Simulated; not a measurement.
This script makes vertical energies of changing the electron count of CH7BGeO, SMILES B[CH2][GeH2][OH] with the program's Python interface.

Script `ip_ch7bgeo.py`:
```python
'''Removing and adding an electron on CH7BGeO at fixed geometry.'''

import dft as az

SETTINGS = {
    'basis_set': 'def2-SVPD',
    'functional': 'r2scan',
}


def total_energy(molecule, charge=0, unpaired=0):
    calc = (
        molecule.calculation()
        .basis(gaussian=SETTINGS['basis_set'])
        .functional(SETTINGS['functional'])
    )
    if charge:
        calc = calc.charge(charge)
    if unpaired:
        calc = calc.spin('collinear', total=unpaired)
    return calc.run(threads=1).report['free_energy_ev']


def main() -> None:
    geometry_ang = [
        ('B', (-1.3522, 0.7589, -0.3309)),
        ('C', (-0.5376, 0.198, 0.8406)),
        ('Ge', (1.16, -0.3833, 0.1477)),
        ('O', (1.0341, -1.6962, -1.025)),
        ('H', (-1.6968, 0.1198, -1.2817)),
        ('H', (-1.7632, 1.9431, -0.301)),
        ('H', (-1.0404, -0.6612, 1.2919)),
        ('H', (-0.3378, 0.9939, 1.6119)),
        ('H', (2.0597, -0.8825, 1.3837)),
        ('H', (1.9157, 0.8069, -0.498)),
        ('H', (0.6237, -1.2544, -1.8186)),
    ]
    ch7bgeo = az.Crystal.molecule()
    for symbol, xyz in geometry_ang:
        ch7bgeo = ch7bgeo.atom(symbol, xyz)

    # delta-SCF style differences, no relaxation
    parent = total_energy(ch7bgeo, 0, 0)
    cation = total_energy(ch7bgeo, 1, 1)
    print(f'E(N)   = {parent:.5f} eV')
    print(f'E(N-1) = {cation:.5f} eV  (1 unpaired)')
    print(f'vertical ionisation energy {cation - parent:.3f} eV')
    anion = total_energy(ch7bgeo, -1, 1)
    print(f'E(N+1) = {anion:.5f} eV  (1 unpaired)')
    print(f'vertical electron affinity {parent - anion:.3f} eV' + ('' if anion < parent else ' (unbound in this basis)'))
    print(f'fundamental gap IP - EA = {cation + anion - 2 * parent:.3f} eV')


if __name__ == '__main__':
    main()
```

What does it cost to change the electron count at this fixed geometry?

At this unrelaxed geometry removing an electron costs 10.04 eV and adding one releases 0.13 eV.

The output:

Output of `python ip_ch7bgeo.py`:
```text
E(N)   = -60380.25143 eV
E(N-1) = -60370.21446 eV  (1 unpaired)
vertical ionisation energy 10.037 eV
E(N+1) = -60380.37867 eV  (1 unpaired)
vertical electron affinity 0.127 eV
fundamental gap IP - EA = 9.910 eV
```

Total energies depend on the basis set; only differences at equal settings carry meaning. The geometry is a force-field or estimated start, not a minimum of this method, and the basis set is short of its limit. All parts are taken at fixed geometry, without zero-point energy. At an unrelaxed start these energies can be a whole eV from those at the minimum, and a small affinity can change sign. It ran for 2.4 min on 1 thread of Arm Neoverse N1 (shared host), peak memory 0.41 GiB.
